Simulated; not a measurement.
# Ru: one candidate structure

Aim: relax Ru from this start, alpha-boron type (R-3m, No. 166), and see where it ends.

Method: DFT PBE, scalar-relativistic, plane waves, PAW.

### 1 The starting structure

Symmetry: R-3m, No. 166, trigonal system. The conventional cell has a = 6.166 Å, b = 6.166 Å, c = 15.772 Å, α = 90.00°, β = 90.00°, γ = 120.00°. Ru (site symmetry m) is surrounded by 6 Ru at 2.10 to 2.27 Å. Around Ru (site symmetry m) lie 7 Ru at 2.24 to 2.52 Å.

As a file:

```
Ru
1.0
     3.08276    1.77983    5.25735
    -3.08276    1.77983    5.25735
     0.00000   -3.55967    5.25735
Ru
12
Direct
  0.01019 0.65361 0.01019
  0.01019 0.01019 0.65361
  0.65361 0.01019 0.01019
  0.98981 0.34639 0.98981
  0.34639 0.98981 0.98981
  0.98981 0.98981 0.34639
  0.22118 0.63060 0.22118
  0.22118 0.22118 0.63060
  0.63060 0.22118 0.22118
  0.77882 0.36940 0.77882
  0.36940 0.77882 0.77882
  0.77882 0.77882 0.36940
```

### 2 A first look at the start

input.yaml

```yaml
crystal:
  lattice:
    - [3.0827604865, 1.7798325967, 5.2573463984]
    - [-3.0827604865, 1.7798325967, 5.2573463984]
    - [0.0, -3.5596651934, 5.2573463984]
  atoms:
    - { symbol: Ru, position: [0.01019, 0.65361, 0.01019] }
    - { symbol: Ru, position: [0.01019, 0.01019, 0.65361] }
    - { symbol: Ru, position: [0.65361, 0.01019, 0.01019] }
    - { symbol: Ru, position: [0.98981, 0.34639, 0.98981] }
    - { symbol: Ru, position: [0.34639, 0.98981, 0.98981] }
    - { symbol: Ru, position: [0.98981, 0.98981, 0.34639] }
    - { symbol: Ru, position: [0.22118, 0.6306, 0.22118] }
    - { symbol: Ru, position: [0.22118, 0.22118, 0.6306] }
    - { symbol: Ru, position: [0.6306, 0.22118, 0.22118] }
    - { symbol: Ru, position: [0.77882, 0.3694, 0.77882] }
    - { symbol: Ru, position: [0.3694, 0.77882, 0.77882] }
    - { symbol: Ru, position: [0.77882, 0.77882, 0.3694] }
basis:
  ecutwfc: 420
kpoints:
  mp_grid: { grid: [6, 6, 6] }
hamiltonian:
  xc: pbe
scf:
  occupations: { method: gaussian, width: 0.1 }
  lower_state_search: "off"
output:
  forces: true
  stress: true
  eigenvalues: true
```

The log of the run (excerpt; [...] marks lines left out):

```text
[...]
SCF converged after 8 iterations
Free energy (F): -70513.330895 eV
[...]
E sigma→0 (E₀):  -70513.300022 eV
Entropy (-TS):   -0.061746 eV (-5.146 meV/atom)
Fermi energy:    22.160218 eV
[...]
--- Forces (eV/Å), atoms counted from 1 ---
  atom   1  Ru     6.27078381    -3.62043872    -4.82663154
  atom   2  Ru     0.00000000     7.24087745    -4.82663154
  atom   3  Ru    -6.27078381    -3.62043872    -4.82663154
  atom   4  Ru    -6.27078381     3.62043872     4.82663154
  atom   5  Ru     6.27078381     3.62043872     4.82663154
  atom   6  Ru    -0.00000000    -7.24087745     4.82663154
  atom   7  Ru     9.44393956    -5.45246105     2.23737466
  atom   8  Ru    -0.00000000    10.90492209     2.23737466
[...]
--- Stress (GPa, compression-positive) ---
      115.870285       0.000000       0.000000
        0.000000     115.870285      -0.000000
        0.000000      -0.000000     118.769789
  P = ⅓ Tr σ = 116.8368 GPa (1168.368 kbar)
--- Band table (eV; the first three rows and the last of 32) ---
[...]
```

Run time: 4.9 s. Hardware: 4 threads of an x86-64 CPU, shared host; peak memory 1.1 GiB.

From the probe: pressure 116.8 GPa, largest force 11.13 eV/Å, gap on this mesh none (metal). Stress or forces are large, so a loose relaxation on a coarse mesh comes first.

### 3 A loose first relaxation

Changes to input.yaml since step 2:

```diff
@@ -21,3 +21,3 @@
 kpoints:
-  mp_grid: { grid: [6, 6, 6] }
+  mp_grid: { grid: [3, 3, 3] }
 hamiltonian:
@@ -31 +31,6 @@
   eigenvalues: true
+relax:
+  adjacent_minimum: "off"
+  f_tol: 0.04
+  max_steps: 70
+  cell: { stress_tol: 0.4 }
```

The log of the run:

```text
Warning: RAYON_NUM_THREADS=4 ignored (pool sized by the plan → 4); use --threads N
Engine: dft, x86_64-unknown-linux-gnu
Pseudopotentials: kind: paw
Pseudopotential: Ru, paw, valence charge 16, recommended cutoff 420 eV (normal), Ru.paw
Functional definition: PBE
  parameter kappa = 0.804
  parameter beta = 0.06672455060314922
  exchange = pbe_x(kappa = kappa, mu = beta*pi^2/3)
  correlation = pbe_c(beta = beta)
Crystal: 12 atoms, lattice volume = 173.076 Å³
Basis set: ecut = 420 eV, 3419 PW (Γ), exchange–correlation on 90×90×90 points (8 copies of the dense FFT grid, shifted against one another)
Bands: 116, of which v1, the nominal top of the filled ones, is band 96 counted from 1 (95 counted from 0)
Symmetry: 12 space group operations
Space group: R-3m (ITA 166), of the structure as read, at distance tolerance 5.6e-5 Å
k-points: 6 of 27
Non-local potential: Ru, projectors of the file, l = 0: 3, l = 1: 2, l = 2: 2, l = 3: 1
PAW form: soft (Blöchl's): semilocal exchange-correlation on the pseudo side does not see the compensation charge
PAW one-centre angular grid: Ru, 590 points (default); XC on 64 Gauss nodes
Initial density: superposition of atomic densities (neutral atoms: chi_scale 0, normalization atom), corrected by the library's trained network
Initial wavefunctions: pseudopotential atomic-orbital guess
Functional: x = pbe(κ = 0.804, μ = 0.2195149727645171), c = pbe(β = 0.06672455060314922)
SCF iter   1: F=—  HF=-70513.532389 eV  |F-HF|=—  |Δ(HF+E_count)|=         —  Δρ=1.94e-2  dr2=8.95e-1  ethr=1.77e-3  ⟨swp⟩=6.2  Hψ=2374  notcnv=0
preconditioner: auto → LDOS  [metal: Δε(μ)=0.011 eV  Ē_g=6.367 eV  σ=0.100 eV  W_gap=0.06  n_scr=58 (ndim 8)  ℏωp=27.7 eV  f_vac=0.042  D(μ)=14.99/eV (n_scr^D=168)  β→1.0]
SCF iter   2: F=—  HF=-70513.467548 eV  |F-HF|=—  |Δ(HF+E_count)|=   6.48e-2  Δρ=1.26e-2  dr2=5.56e-1  ethr=4.66e-4  ⟨swp⟩=2.5  Hψ=1155  notcnv=0  defer=65
SCF iter   3: F=—  HF=-70513.367993 eV  |F-HF|=—  |Δ(HF+E_count)|=   9.96e-2  Δρ=5.01e-3  dr2=1.12e-1  ethr=2.90e-4  ⟨swp⟩=2.2  Hψ=1036  notcnv=0  defer=65
SCF iter   4: F=—  HF=-70513.348629 eV  |F-HF|=—  |Δ(HF+E_count)|=   1.94e-2  Δρ=1.55e-3  dr2=8.02e-3  ethr=5.84e-5  ⟨swp⟩=2.0  Hψ=925  notcnv=0  defer=65
SCF iter   5: F=—  HF=-70513.347546 eV  |F-HF|=—  |Δ(HF+E_count)|=   1.08e-3  Δρ=3.93e-4  dr2=5.65e-4  ethr=4.18e-6  ⟨swp⟩=2.0  Hψ=919  notcnv=0  defer=65
SCF iter   6: F=—  HF=-70513.347490 eV  |F-HF|=—  |Δ(HF+E_count)|=   5.63e-5  Δρ=9.90e-5  dr2=2.52e-5  ethr=2.94e-7  ⟨swp⟩=2.0  Hψ=1116  notcnv=0  defer=65
SCF iter   7: F=—  HF=-70513.347887 eV  |F-HF|=—  |Δ(HF+E_count)|=   3.97e-4  Δρ=3.13e-5  dr2=1.46e-6  ethr=1.31e-8  ⟨swp⟩=2.0  Hψ=1087  notcnv=0  defer=65
SCF iter   8: F=—  HF=-70513.347887 eV  |F-HF|=—  |Δ(HF+E_count)|=   2.47e-7  Δρ=8.92e-6  dr2=1.58e-7  ethr=7.59e-10  ⟨swp⟩=2.0  Hψ=1037  notcnv=0  defer=65
SCF iter   9: F=-70513.347887 eV  HF=-70513.347887 eV  |F-HF|=4.39e-9  |Δ(HF+E_count)|=   4.00e-8  Δρ=3.29e-6  dr2=1.88e-8  ethr=5.21e-11  ⟨swp⟩=11.2  Hψ=2851  notcnv=0
SCF 1 converged in 9 iterations: F = -70513.347887 eV  dr2 = 1.88e-8
relax step   1: F+E_penalty+E_count = -70513.34788720 eV  Δ(F+E_penalty+E_count) = +0.000e0 eV  max|allowed force component| = 1.088e1 eV/Å  Δτ_max = 0.0000 Å  P = +116.859 GPa  Ω = 173.076 Å³  (9 SCF iters, dr2 threshold 1.00e-7 eV, accepted)
[... from here on, the SCF cycles and remarks between the steps are left out ...]
relax step   2: F+E_penalty+E_count = -70529.25795191 eV  Δ(F+E_penalty+E_count) = -1.591e1 eV  max|allowed force component| = 2.858e0 eV/Å  Δτ_max = 0.0829 Å  P = +39.333 GPa  Ω = 197.257 Å³  energy of the carried Pulay correction = -1.589e-2 eV  (7 SCF iters, dr2 threshold 1.20e-6 eV, accepted)
relax step   3: F+E_penalty+E_count = -70532.25115354 eV  Δ(F+E_penalty+E_count) = -2.993e0 eV  max|allowed force component| = 9.215e-1 eV/Å  Δτ_max = 0.0252 Å  P = +13.226 GPa  Ω = 213.498 Å³  energy of the carried Pulay correction = -2.545e-2 eV  (6 SCF iters, dr2 threshold 1.20e-6 eV, accepted)
relax step   4: F+E_penalty+E_count = -70532.71653872 eV  Δ(F+E_penalty+E_count) = -4.654e-1 eV  max|allowed force component| = 1.981e-1 eV/Å  Δτ_max = 0.0200 Å  P = -4.003 GPa  Ω = 229.748 Å³  energy of the carried Pulay correction = -3.426e-2 eV  (6 SCF iters, dr2 threshold 1.20e-6 eV, accepted)
relax step   5: F+E_penalty+E_count = -70532.78406279 eV  Δ(F+E_penalty+E_count) = -6.752e-2 eV  max|allowed force component| = 4.169e-2 eV/Å  Δτ_max = 0.0066 Å  P = +0.266 GPa  Ω = 224.754 Å³  energy of the carried Pulay correction = -3.163e-2 eV  (5 SCF iters, dr2 threshold 1.20e-6 eV, accepted)
relax step   6: F+E_penalty+E_count = -70532.78461404 eV  Δ(F+E_penalty+E_count) = -5.513e-4 eV  max|allowed force component| = 2.015e-2 eV/Å  Δτ_max = 0.0033 Å  P = -0.012 GPa  Ω = 225.116 Å³  energy of the carried Pulay correction = -3.183e-2 eV  (5 SCF iters, dr2 threshold 1.09e-7 eV, accepted)
relax step   7: F+E_penalty+E_count = -70532.88831681 eV  Δ(F+E_penalty+E_count) = -1.037e-1 eV  max|allowed force component| = 2.324e-2 eV/Å  Δτ_max = 0.0000 Å  P = +1.034 GPa  Ω = 225.116 Å³  stress off target by 1.43e0 GPa  SCF on the basis re-selected at this cell (its energy is not comparable with the rows above)  (7 SCF iters)
relax step   8: F+E_penalty+E_count = -70532.89309823 eV  Δ(F+E_penalty+E_count) = -4.781e-3 eV  max|allowed force component| = 1.871e-2 eV/Å  Δτ_max = 0.0031 Å  P = +0.007 GPa  Ω = 226.282 Å³  energy of the carried Pulay correction = -4.727e-4 eV  (5 SCF iters, dr2 threshold 1.20e-6 eV, accepted)
relax step   9: F+E_penalty+E_count = -70532.89353154 eV  Δ(F+E_penalty+E_count) = -4.333e-4 eV  max|allowed force component| = 1.877e-2 eV/Å  Δτ_max = 0.0000 Å  P = +0.000 GPa  Ω = 226.282 Å³  stress off target by 1.07e-2 GPa  SCF on the basis re-selected at this cell (its energy is not comparable with the rows above)  (4 SCF iters)
basis re-selected at this cell: Δ(F+E_penalty+E_count) = -4.333e-4 eV, ΔP = -0.006 GPa vs the last step (what re-selecting the basis moved, of the pressure what is left beyond the Pulay correction that the steps carried, after the strain that the cell walked since its last selection, with what the two solves' SCF thresholds leave and, on support functions, any second-order correction that the steps lacked; it is no measure of the basis error at this ecutwfc). This SCF's stress stands 1.07e-2 GPa from its target on what of the cell is left free (relax.cell.stress_tol is 4.00e-1 GPa) and its largest allowed force component is 1.88e-2 eV/Å (relax.f_tol is 4.00e-2 eV/Å): within both
SCF converged after 4 iterations
Free energy (F): -70532.893532 eV
Harris-Foulkes:  -70532.893532 eV  (|F-HF|=7.86e-10)
Internal energy: -70532.829945 eV  (E = F + TS)
E sigma→0 (E₀):  -70532.861739 eV
Entropy (-TS):   -0.063586 eV (-5.299 meV/atom)
Fermi energy:    15.584137 eV
--- Per-component energies (eV) ---
  E_band       = -2113.214731
  E_kinetic    = 6170.978447
  E_local      = -23856.486211  (includes V_loc(G=0)·N_el)
  E_nonlocal   = 4133.767564
  E_hartree    = 8481.796021
  E_xc         = -2273.111178
  E_vxc        = -2851.863941  (∫ρ·V_xc dr)
  E_paw        = -41536.708882  (= ΣΔE_a)
  E_vpaw       = -2673.201464  (= ΣTr[D̂ρ^β])
  E_aug_tail   = -0.002022  (compensation charges beyond the density's cutoff)
  E_ewald      = -21653.063683
  E_smearing   = -0.063586  (= −TS)
  E_closure    = -0.000000  (closes the sum)
  Σ components = -70532.893532   (vs F -70532.893532, Δ=0.00e0)
--- Forces (eV/Å), atoms counted from 1 ---
  atom   1  Ru    -0.00180626     0.00104284    -0.00762888
  atom   2  Ru     0.00000000    -0.00208569    -0.00762888
  atom   3  Ru     0.00180626     0.00104284    -0.00762888
  atom   4  Ru     0.00180626    -0.00104284     0.00762888
  atom   5  Ru    -0.00180626    -0.00104284     0.00762888
  atom   6  Ru     0.00000000     0.00208569     0.00762888
  atom   7  Ru     0.01275679    -0.00736514    -0.01877089
  atom   8  Ru    -0.00000000     0.01473028    -0.01877089
  atom   9  Ru    -0.01275679    -0.00736514    -0.01877089
  atom  10  Ru    -0.01275679     0.00736514     0.01877089
  atom  11  Ru     0.01275679     0.00736514     0.01877089
  atom  12  Ru    -0.00000000    -0.01473028     0.01877089
  max |Σ_I F_I| component: 1.39e-17 eV/Å
--- Stress (GPa, compression-positive) ---
       -0.004802      -0.000000       0.000000
       -0.000000      -0.004802       0.000000
        0.000000       0.000000       0.010749
  P = ⅓ Tr σ = 0.0004 GPa (0.004 kbar)
--- Band table (eV; the first three rows and the last of 6) ---
  k-point 0: bands = ["-57.4566", "-57.3413", "-57.3413", "-57.2554", "-57.2081", "-57.1983", "-57.1983", "-57.1639", "-57.1175", "-57.1175", "-57.0722", "-57.0722", "-28.3952", "-28.1948", "-28.1948", "-27.7838", "-27.6635", "-27.6247", "-27.5630", "-27.5630", "-27.5470", "-27.5470", "-27.4445", "-27.4445", "-27.4200", "-27.3819", "-27.3567", "-27.3567", "-27.2276", "-27.0981", "-27.0981", "-27.0882", "-27.0412", "-27.0412", "-26.9899", "-26.9733", "-26.9492", "-26.9492", "-26.9245", "-26.9245", "-26.7896", "-26.7896", "-26.6956", "-26.6956", "-26.6952", "-26.6657", "-26.6657", "-26.6239", "8.9765", "9.8520", "10.5671", "11.0144", "11.0144", "11.0168", "11.0168", "11.0971", "11.2261", "11.3158", "11.3158", "11.5031", "11.5031", "11.5739", "11.6050", "11.7752", "11.7752", "12.0052", "12.0369", "12.0369", "12.3459", "12.4182", "12.4182", "12.5588", "12.6731", "12.7057", "12.9743", "12.9743", "13.0596", "13.0596", "13.3077", "13.8214", "13.8214", "13.8626", "13.9752", "14.0105", "14.0105", "14.1116", "14.1691", "14.1691", "14.7859", "14.7859", "14.9050", "14.9050", "15.1867", "15.1867", "15.5074", "15.6162", "15.6162", "16.0244", "16.0244", "16.5583", "16.6712", "16.6712", "16.8136", "17.0162", "17.1110", "17.2192", "17.2745", "17.3674", "17.3674", "17.6762", "17.6762", "18.2395", "18.2395", "18.2440", "18.2440", "18.5218"]
[... 3 lines left out ...]
--- Relaxed structure (7 steps of the walk, 7 accepted, 2 SCFs on fresh bases) ---
  F+E_penalty+E_count = -70532.89353154 eV   max|allowed force component| = 1.877e-2 eV/Å   (the final SCF, on the basis selected at the relaxed cell)
  cell:  # Å, volume = 226.2823 Å³
    - [3.3352943355006555, 1.9256330824279373, 5.872075874446466]
    - [-3.3352943355006555, 1.9256330824279373, 5.872075874446466]
    - [3.711193282097447e-33, -3.851266164855875, 5.872075874446466]
  atoms:
    - { symbol: Ru, position: [0.018304119289596965, 0.6364068807476841, 0.018304119289597076] }
    - { symbol: Ru, position: [0.018304119289597076, 0.018304119289597076, 0.6364068807476839] }
    - { symbol: Ru, position: [0.6364068807476841, 0.018304119289596965, 0.018304119289597076] }
    - { symbol: Ru, position: [0.981695880710403, 0.36359311925231597, 0.9816958807104029] }
    - { symbol: Ru, position: [0.36359311925231597, 0.981695880710403, 0.9816958807104029] }
    - { symbol: Ru, position: [0.9816958807104029, 0.9816958807104029, 0.3635931192523161] }
    - { symbol: Ru, position: [0.2329501694422486, 0.6094600495707284, 0.23295016944224867] }
    - { symbol: Ru, position: [0.2329501694422486, 0.2329501694422486, 0.6094600495707283] }
    - { symbol: Ru, position: [0.6094600495707284, 0.2329501694422486, 0.23295016944224867] }
    - { symbol: Ru, position: [0.7670498305577513, 0.3905399504292717, 0.7670498305577513] }
    - { symbol: Ru, position: [0.3905399504292717, 0.7670498305577513, 0.7670498305577513] }
    - { symbol: Ru, position: [0.7670498305577513, 0.7670498305577513, 0.39053995042927164] }
```

It took 12 s on 4 threads of an x86-64 CPU, shared host; peak memory 0.93 GiB.

The steps of the relaxation:

| step | energy from step 1 (eV/cell) | largest force component (eV/Å) | pressure (GPa) | volume (Å³) |
| --- | --- | --- | --- | --- |
| 1 | 0.0000 | 10.8779 | 116.86 | 173.08 |
| 2 | -15.9101 | 2.8579 | 39.33 | 197.26 |
| 3 | -18.9033 | 0.9215 | 13.23 | 213.50 |
| 4 | -19.3687 | 0.1981 | -4.00 | 229.75 |
| 5 | -19.4362 | 0.0417 | 0.27 | 224.75 |
| 6 | -19.4367 | 0.0202 | -0.01 | 225.12 |
| 7 | -19.5404 | 0.0232 | 1.03 | 225.12 |
| 8 | -19.5452 | 0.0187 | 0.01 | 226.28 |
| 9 | -19.5456 | 0.0188 | 0.00 | 226.28 |

Step 1 is the start. Steps 7, 9 each repeat the geometry before them on a plane-wave basis chosen anew, so the energy can jump there without any move.

Lengths and angles in the start's conventional setting:

|  | before | after | change |
| --- | --- | --- | --- |
| a (Å) | 6.166 | 6.671 | +8.2 % |
| b (Å) | 6.166 | 6.671 | +8.2 % |
| c (Å) | 15.772 | 17.616 | +11.7 % |
| volume (Å³/atom) | 14.42 | 18.86 | +30.7 % |
| shortest distance (Å) | 2.095 | 2.226 | +6.3 % |
| space group (0.01 Å) | R-3m | R-3m | same |

The run keeps the 12 symmetry operations of the start, so it could not have lowered the symmetry.

(Part 1 of 2 ends here.)
